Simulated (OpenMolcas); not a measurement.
# Tb³⁺ among point charges: CASSCF levels and susceptibility

Aim: the splitting of the states of Tb³⁺ in the field of 8 point charges, its lowest levels with spin-orbit coupling and its magnetic susceptibility.

Method: state-averaged CASSCF, spin-orbit coupling by RASSI with atomic mean-field integrals. Code: OpenMolcas 26.06.

**1. What is computed**

```
Species                           : Tb³⁺ (terbium, Z = 65, 62 electrons)
Basis                             : ANO-RCC-VDZP [7s6p4d2f1g], 68 functions
Scalar Hamiltonian                : DKH2, point nucleus
Inactive shells                   : 1s 2s 2p 3s 3p 3d 4s 4p 4d 5s 5p
Active space                      : 8 electrons in 7 orbitals (4f)
Some configurations of this space : 4f⁸
Orbitals                          : optimised for the highest spin of each parity, averaged over all roots
```

Outer shells as boxes (Hund's rule):

4f8
```
4f [↑↓][↑ ][↑ ][↑ ][↑ ][↑ ][↑ ]
```

The ion sits among 8 point charges of -1 e arranged as a cube (Oh), 3.15 Å from the ion.

The work runs as a chain of OpenMolcas steps in one folder; each step below is one input file. Labels, J, g values, rates, χT and fits are worked out afterwards by a script from the matrices that RASSI stores. The input lists half of the charges; inversion (Group=XYZ) makes the rest.

**2. GATEWAY and SEWARD: basis and integrals**

a.inp reads:

```
&GATEWAY
Coord
1

Tb 0.0 0.0 0.0
Basis=ANO-RCC-VDZP
Group=XYZ
NoMove
AngMom=0.0 0.0 0.0
AMFI
XField
4 Angstrom 0
1.818653 1.818653 1.818653 -1.000000
1.818653 1.818653 -1.818653 -1.000000
1.818653 -1.818653 1.818653 -1.000000
1.818653 -1.818653 -1.818653 -1.000000
&SEWARD
```

Run with:

```console
$ OMP_NUM_THREADS=1 MOLCAS_MEM=2252 MOLCAS_PROJECT=a pymolcas a.inp > a.log
```

The log of the run:

```text
Basis set label: TB.ANO-RCC...7S6P4D2F1G.

      Electronic valence basis set:
      ------------------
      Associated Effective Charge  65.000000 au
      Associated Actual Charge     65.000000 au
      Nuclear Model: Point charge

      Shell  nPrim  nBasis  Cartesian Spherical Contaminant
         s      25       7        X
         p      22       6        X
         d      15       4                 X
         f      11       2                 X
         g       4       1                 X
                  Relativistic Douglas-Kroll-Hess integrals:
                    - DKH order of Hamiltonian: 2
                    - DKH order of Properties : 0
                  Atomic mean-field integrals
```

**3. Reference wave functions, septets of even parity, 7 roots**

a.inp reads:

```
&RASSCF
FileOrb=start.orb
Symmetry=1
Spin=7
nActEl=8 0 0
Inactive=15 12
Ras2=0 7
CIRoot=7 7 1
SDav=7
CIMx=300
Iter=120 100
PrWF=0.3
OrbListing=Nothing
MaxOrb=0
>>> COPY $Project.JobIph JOB001
```

Run with:

```console
$ OMP_NUM_THREADS=1 MOLCAS_MEM=2252 MOLCAS_PROJECT=a pymolcas a.inp > a.log
```

start.orb holds the contracted functions of the basis, ordered by shell, or the orbitals of the step before.

The log of the run, shortened:

```text
[...]
      Number of active orbitals                  7
[...]
      Spin quantum number                      3.0
[...]
      Active orbitals                            0   7
[...]
      Number of CSFs                             7
      Number of root(s) required                 7
[...]
      Convergence after 10 iterations
[...]
      Natural orbitals and occupation numbers for root  1
      sym 2:   1.000000   1.000000   1.000000   1.000000   2.000000   1.000000   1.000000
      Natural orbitals and occupation numbers for root  2
      sym 2:   1.000000   1.000000   2.000000   1.000000   1.000000   1.000000   1.000000
      Natural orbitals and occupation numbers for root  3
      sym 2:   1.000000   1.000000   1.000000   2.000000   1.000000   1.000000   1.000000
::    RASSCF root number  1 Total energy: -11701.41300081
::    RASSCF root number  2 Total energy: -11701.41300081
::    RASSCF root number  3 Total energy: -11701.41300081
::    RASSCF root number  4 Total energy: -11701.41283087
::    RASSCF root number  5 Total energy: -11701.41283087
::    RASSCF root number  6 Total energy: -11701.41283087
::    RASSCF root number  7 Total energy: -11701.41249546
```

**4. Reference wave functions, quintets of even parity, 140 roots**

a.inp reads:

```
&RASSCF
FileOrb=start.orb
Symmetry=1
Spin=5
nActEl=8 0 0
Inactive=15 12
Ras2=0 7
CIRoot=140 140 1
SDav=140
CIMx=300
Iter=120 100
PrWF=0.3
OrbListing=Nothing
MaxOrb=0
CIOnly
>>> COPY $Project.JobIph JOB002
```

The log of the run, shortened:

```text
[...]
      Number of active orbitals                  7
[...]
      Spin quantum number                      2.0
[...]
      Active orbitals                            0   7
[...]
      Number of CSFs                           140
      Number of root(s) required               140
[...]
      Natural orbitals and occupation numbers for root  1
      sym 2:   1.180110   1.102124   1.072663   1.223326   1.221347   1.119219   1.081211
      Natural orbitals and occupation numbers for root  2
      sym 2:   1.084173   1.099029   1.222169   1.073785   1.117187   1.180057   1.223601
      Natural orbitals and occupation numbers for root  3
      sym 2:   1.074451   1.096648   1.223681   1.222665   1.086459   1.116060   1.180035
::    RASSCF root number  1 Total energy: -11701.29654090
::    RASSCF root number  2 Total energy: -11701.29654090
::    RASSCF root number  3 Total energy: -11701.29654090
[...]
::    RASSCF root number 27 Total energy: -11701.27365768
::    RASSCF root number 28 Total energy: -11701.27365768
::    RASSCF root number 29 Total energy: -11701.27359139
::    RASSCF root number 30 Total energy: -11701.27359139
```

CIOnly: the orbitals of an earlier block are kept, and only the CI is solved.

**5. Reference wave functions, triplets of even parity, 162 roots**

a.inp reads:

```
&RASSCF
FileOrb=start.orb
Symmetry=1
Spin=3
nActEl=8 0 0
Inactive=15 12
Ras2=0 7
CIRoot=162 162 1
SDav=588
CIMx=300
Iter=120 100
PrWF=0.3
OrbListing=Nothing
MaxOrb=0
CIOnly
>>> COPY $Project.JobIph JOB003
```

Run with:

```console
$ OMP_NUM_THREADS=1 MOLCAS_MEM=2252 MOLCAS_PROJECT=a pymolcas a.inp > a.log
```

The log of the run, shortened:

```text
[...]
      Number of active orbitals                  7
[...]
      Spin quantum number                      1.0
[...]
      Active orbitals                            0   7
[...]
      Number of CSFs                           588
      Number of root(s) required               162
[...]
      Natural orbitals and occupation numbers for root  1
      sym 2:   1.149294   1.134436   1.144118   1.143540   1.138343   1.147795   1.142473
      Natural orbitals and occupation numbers for root  2
      sym 2:   1.138649   1.134355   1.142910   1.142787   1.144329   1.148423   1.148546
      Natural orbitals and occupation numbers for root  3
      sym 2:   1.149098   1.134598   1.145095   1.147955   1.143285   1.138088   1.141881
::    RASSCF root number  1 Total energy: -11701.19827256
::    RASSCF root number  2 Total energy: -11701.19827256
::    RASSCF root number  3 Total energy: -11701.19827256
[...]
::    RASSCF root number 27 Total energy: -11701.18795843
::    RASSCF root number 28 Total energy: -11701.18795194
::    RASSCF root number 29 Total energy: -11701.18795194
::    RASSCF root number 30 Total energy: -11701.18795194
```

CIOnly: the orbitals of an earlier block are kept, and only the CI is solved.

**6. State interaction with spin-orbit coupling**

a.inp reads:

```
&RASSI
NrOfJobIphs=2 7 62
1 2 3 4 5 6 7
1 2 3 4 5 6 7 8 9 10 11 12 13 14 15 16 17 18 19 20 21 22 23 24 25 26 27
28 29 30 31 32 33 34 35 36 37 38 39 40 41 42 43 44 45 46 47 48 49 50 51
52 53 54 55 56 57 58 59 60 61 62
IphNames
JOB001
JOB002
EJob
SpinOrbit
DIPRint=1.0
SOCoupling=1000.0
Subsets=2
Property=9
'ANGMOM' 1 'ANGMOM' 2 'ANGMOM' 3 'MLTPL  1' 1 'MLTPL  1' 2 'MLTPL  1' 3
'AMFI' 1 'AMFI' 2 'AMFI' 3
SOProperty=3
'ANGMOM' 1 'ANGMOM' 2 'ANGMOM' 3
```

The log of the run:

```text
SPIN-FREE ENERGIES:
  (Shifted by EMIN (a.u.) =     -11701.4130008106)

 SF State       Relative EMIN(au)   Rel lowest level(eV)    D:o, cm**(-1)      L_eff

     1             0.0000000000        0.0000000000              0.0000         3.0
     2             0.0000000000        0.0000000000              0.0000         3.0
     3             0.0000000000        0.0000000000              0.0000         3.0
     4             0.0001699391        0.0046242773             37.2973         3.0
     5             0.0001699391        0.0046242773             37.2973         3.0
     6             0.0001699391        0.0046242773             37.2973         3.0
     7             0.0005053476        0.0137512082            110.9110         3.0
     8             0.1164599061        3.1690354858          25559.9949         2.0
     9             0.1164599061        3.1690354858          25559.9949         2.0
    10             0.1164599061        3.1690354858          25559.9949         2.0
    11             0.1164741551        3.1694232229          25563.1223         2.0
    12             0.1164741551        3.1694232229          25563.1223         2.0
    13             0.1331094645        3.6220930516          29214.1507         8.0
    14             0.1331094645        3.6220930516          29214.1507         8.0
    15             0.1331094645        3.6220930516          29214.1507         8.0
    16             0.1331239963        3.6224884809          29217.3400         8.0
    17             0.1331239963        3.6224884809          29217.3400         8.0
    18             0.1331872714        3.6242102863          29231.2273         8.0
    19             0.1331872714        3.6242102863          29231.2273         8.0
    20             0.1331872714        3.6242102863          29231.2273         8.0
    21             0.1332294571        3.6253582173          29240.4860         8.0
    22             0.1332294571        3.6253582173          29240.4860         8.0
    23             0.1332294571        3.6253582173          29240.4860         8.0
    24             0.1334275485        3.6307485568          29283.9620         8.0
    25             0.1334275485        3.6307485568          29283.9620         8.0
    26             0.1334306568        3.6308331402          29284.6442         8.0
    27             0.1334306568        3.6308331402          29284.6442         8.0
    28             0.1334306568        3.6308331402          29284.6442         8.0
    29             0.1334363397        3.6309877790          29285.8915         8.0
    30             0.1392625210        3.7895262496          30564.5905         4.0
    31             0.1393093414        3.7908002959          30574.8663         4.0
    32             0.1393093414        3.7908002959          30574.8663         4.0
    33             0.1393093414        3.7908002959          30574.8663         4.0
    34             0.1393431262        3.7917196274          30582.2813         4.0
    35             0.1393431262        3.7917196274          30582.2813         4.0
    36             0.1394094183        3.7935235286          30596.8307         4.0
    37             0.1394094183        3.7935235286          30596.8307         4.0
    38             0.1394094183        3.7935235286          30596.8307         4.0
    39             0.1609037201        4.3784132761          35314.2847         5.0
    40             0.1609037201        4.3784132761          35314.2847         5.0
Eigenvalues of complex Hamiltonian:
   -----------------------------------
  (Shifted by EMIN (a.u.) =     -11701.4130008106)

 SO State       Relative EMIN(au)   Rel lowest level(eV)    D:o, cm**(-1)     J-value

     1            -0.0169425197        0.0000000000              0.0000         4.5
     2            -0.0169425197        0.0000000001              0.0000         5.1
     3            -0.0169346619        0.0002138221              1.7246         5.7
     4            -0.0169346619        0.0002138222              1.7246         5.7
     5            -0.0169346619        0.0002138221              1.7246         2.1
     6            -0.0169121866        0.0008254046              6.6573         4.8
     7            -0.0168061923        0.0037096579             29.9204         4.3
     8            -0.0168061923        0.0037096579             29.9204         5.7
     9            -0.0168061923        0.0037096579             29.9204         4.3
    10            -0.0167803147        0.0044138228             35.5999         4.9
    11            -0.0167803147        0.0044138228             35.5999         4.6
    12            -0.0167803147        0.0044138228             35.5999         4.9
    13            -0.0167563269        0.0050665649             40.8646         4.8
    14            -0.0078192862        0.2482558307           2002.3183         4.2
    15            -0.0078192862        0.2482558307           2002.3183         4.3
    16            -0.0078192862        0.2482558307           2002.3183         3.4
    17            -0.0078083046        0.2485546554           2004.7285         4.3
    18            -0.0078083046        0.2485546554           2004.7285         3.7
    19            -0.0076958751        0.2516140189           2029.4039         3.7
    20            -0.0076958751        0.2516140189           2029.4039         3.7
    21            -0.0076958751        0.2516140189           2029.4039         4.6
    22            -0.0076893332        0.2517920324           2030.8397         3.5
    23            -0.0076893332        0.2517920323           2030.8397         4.9
    24            -0.0076893332        0.2517920323           2030.8397         3.5
    25            -0.0015707584        0.4182869341           3373.7116         3.0
    26            -0.0015707584        0.4182869340           3373.7116         3.0
    27            -0.0015707584        0.4182869340           3373.7116         3.5
    28            -0.0014791661        0.4207792870           3393.8138         3.4
    29            -0.0014791661        0.4207792870           3393.8138         3.0
    30            -0.0014210483        0.4223607538           3406.5692         3.8
    31            -0.0014210483        0.4223607538           3406.5692         3.8
    32            -0.0014210483        0.4223607538           3406.5692         1.6
    33            -0.0013377860        0.4246264354           3424.8432         3.2
    34             0.0034569039        0.5550965940           4477.1560         2.4
    35             0.0035111021        0.5565714019           4489.0511         2.4
    36             0.0035111021        0.5565714019           4489.0511         2.4
    37             0.0035111021        0.5565714019           4489.0511         2.4
    38             0.0035421936        0.5574174450           4495.8749         2.0
    39             0.0035421936        0.5574174450           4495.8749         2.0
    40             0.0035421936        0.5574174450           4495.8749         3.0
    41             0.0072849117        0.6592619948           5317.3066         1.7
Weights of the five most important spin-orbit-free states for each spin-orbit state.

 SO State  Total energy (au)           Spin-free states, spin, and weights
 -------------------------------------------------------------------------------------------------------
    1        -0.016943       2 3.0  0.3649    3 3.0  0.1810    6 3.0  0.1276    1 3.0  0.1207    4 3.0  0.0937
    2        -0.016943       1 3.0  0.3237    3 3.0  0.2635    5 3.0  0.1201    4 3.0  0.1087    2 3.0  0.0795
    3        -0.016935       2 3.0  0.3109    3 3.0  0.3090    6 3.0  0.1689    4 3.0  0.1573    5 3.0  0.0148
    4        -0.016935       1 3.0  0.3109    3 3.0  0.3093    5 3.0  0.1701    4 3.0  0.1602   31 2.0  0.0114
    5        -0.016935       2 3.0  0.3093    1 3.0  0.3090    6 3.0  0.1614    5 3.0  0.1561    4 3.0  0.0234
    6        -0.016912       1 3.0  0.1631    3 3.0  0.1631    2 3.0  0.1631    5 3.0  0.1603    4 3.0  0.1603
    7        -0.016806       2 3.0  0.2407    7 3.0  0.2203    5 3.0  0.2152    4 3.0  0.2055    3 3.0  0.0392
    8        -0.016806       3 3.0  0.2401    7 3.0  0.2203    6 3.0  0.2083    5 3.0  0.1941    2 3.0  0.0393
    9        -0.016806       1 3.0  0.2411    7 3.0  0.2203    6 3.0  0.2124    4 3.0  0.1969    3 3.0  0.0389
   10        -0.016780       7 3.0  0.2536    6 3.0  0.2059    5 3.0  0.1662    4 3.0  0.1151    3 3.0  0.1137
   11        -0.016780       4 3.0  0.2636    7 3.0  0.2536    2 3.0  0.1140    1 3.0  0.1129    6 3.0  0.1119
   12        -0.016780       7 3.0  0.2536    5 3.0  0.2094    6 3.0  0.1694    3 3.0  0.1132    4 3.0  0.1085
```

Time for these steps: 58 s (1 thread of Arm Neoverse V1, shared host).

Spin-free states, with their symmetry labels:

```csv
state,degeneracy,E (cm-1),free-ion L (%)
7T1,3,0,F (100)
7T2,3,37,F (100)
7A2,1,111,F (100)
5T2,3,25560,D (100)
5E,2,25563,D (100)
5T2,3,29214,L (100)
5E,2,29217,L (100)
5T1,3,29231,L (100)
5T2,3,29240,L (100)
5E,2,29284,L (100)
5T1,3,29285,L (100)
5A1,1,29286,L (100)
5A1,1,30565,G (100)
5T1,3,30575,G (100)
5E,2,30582,G (100)
5T2,3,30597,G (100)
5T1,3,35314,H (100)
5T2,3,35325,H (100)
5E,2,35369,H (100)
5T1,3,35376,H (100)
```

With spin-orbit coupling:

| E (cm-1) | Degeneracy | Label | 2S+1 | J | abs mJ (%) |
| --- | --- | --- | --- | --- | --- |
| 0.0 | 2 | E | 7 | 6.00 | 0 (44) |
| 1.7 | 3 | T2 | 7 | 6.00 | 1 (54) |
| 6.7 | 1 | A2 | 7 | 6.00 | 2 (69) |
| 29.9 | 3 | T2 | 7 | 6.00 | 5 (41) |
| 35.6 | 3 | T1 | 7 | 6.00 | 4 (33) |
| 40.9 | 1 | A1 | 7 | 6.00 | 4 (87) |
| 2002 | 3 | T1 | 7 | 5.00 | 3 (55) |
| 2005 | 2 | E | 7 | 5.00 | 2 (50) |
| 2029 | 3 | T2 | 7 | 5.00 | 2 (33) |
| 2031 | 3 | T1 | 7 | 5.00 | 5 (35) |
| 3374 | 3 | T2 | 7 | 4.00 | 3 (58) |
| 3394 | 2 | E | 7 | 4.00 | 2 (50) |
| 3407 | 3 | T1 | 7 | 4.00 | 1 (58) |
| 3425 | 1 | A1 | 7 | 4.00 | 0 (58) |
| 4477 | 1 | A2 | 7 | 3.00 | 2 (100) |
| 4489 | 3 | T2 | 7 | 3.00 | 1 (42) |
| 4496 | 3 | T1 | 7 | 3.00 | 3 (42) |
| 5317 | 2 | E | 7 | 2.00 | 2 (50) |
| 5350 | 3 | T2 | 7 | 2.00 | 1 (67) |
| 5918 | 3 | T1 | 7 | 1.00 | 1 (67) |
| 6214 | 1 | A1 | 7 | 0.00 | 0 (100) |
| 24126 | 3 | T2 | 5 | 4.00 | 3 (58) |
| 24132 | 2 | E | 5 | 4.00 | 2 (50) |
| 24134 | 3 | T1 | 5 | 4.00 | 1 (58) |

The table of states holds 20 of 28 computed; the rest, higher up, is left out.

Powder χT (cm³ K/mol): 9.21 at 2 K, 10.32 at 5 K, 10.83 at 10 K, 11.32 at 20 K, 11.67 at 50 K, 11.75 at 100 K, 11.77 at 150 K, 11.78 at 200 K, 11.79 at 250 K, 11.79 at 300 K.

Stevens parameters of the J = 6 multiplet, 41 cm⁻¹ wide (cm⁻¹): B40 = -2.856e-03, B44 = -1.428e-02, B60 = -8.387e-07, B64 = 1.760e-05.

**7. Results**

| quantity | value |
| --- | --- |
| method | CASSCF |
| spin-free ground state | 7T1, 3-fold in its orbital part |
| first state of the same spin within the active space | 7T2 at 37.3 cm⁻¹ |
| lowest level | 2-fold E, g = 0.00, 0.00, 0.00 |
| next level | 1.7 cm⁻¹ |
| χT at 300 K | 11.79 cm³ K/mol |
| effective moment at 300 K | 9.71 μB |

The spin-free ground state (7T1) comes to 100 % from free-ion F terms and keeps the highest spin of the shell. The quintets, triplets rest on orbitals optimised for another spin in at least one step, which raises them against the optimised states. Not all states of the active space went into the spin-orbit step. High states of lower spin are left out of the spin-orbit mixing, and CASSCF puts spin-flip levels too high. Point charges carry no covalency, so the field is a model and not that of real ligands.
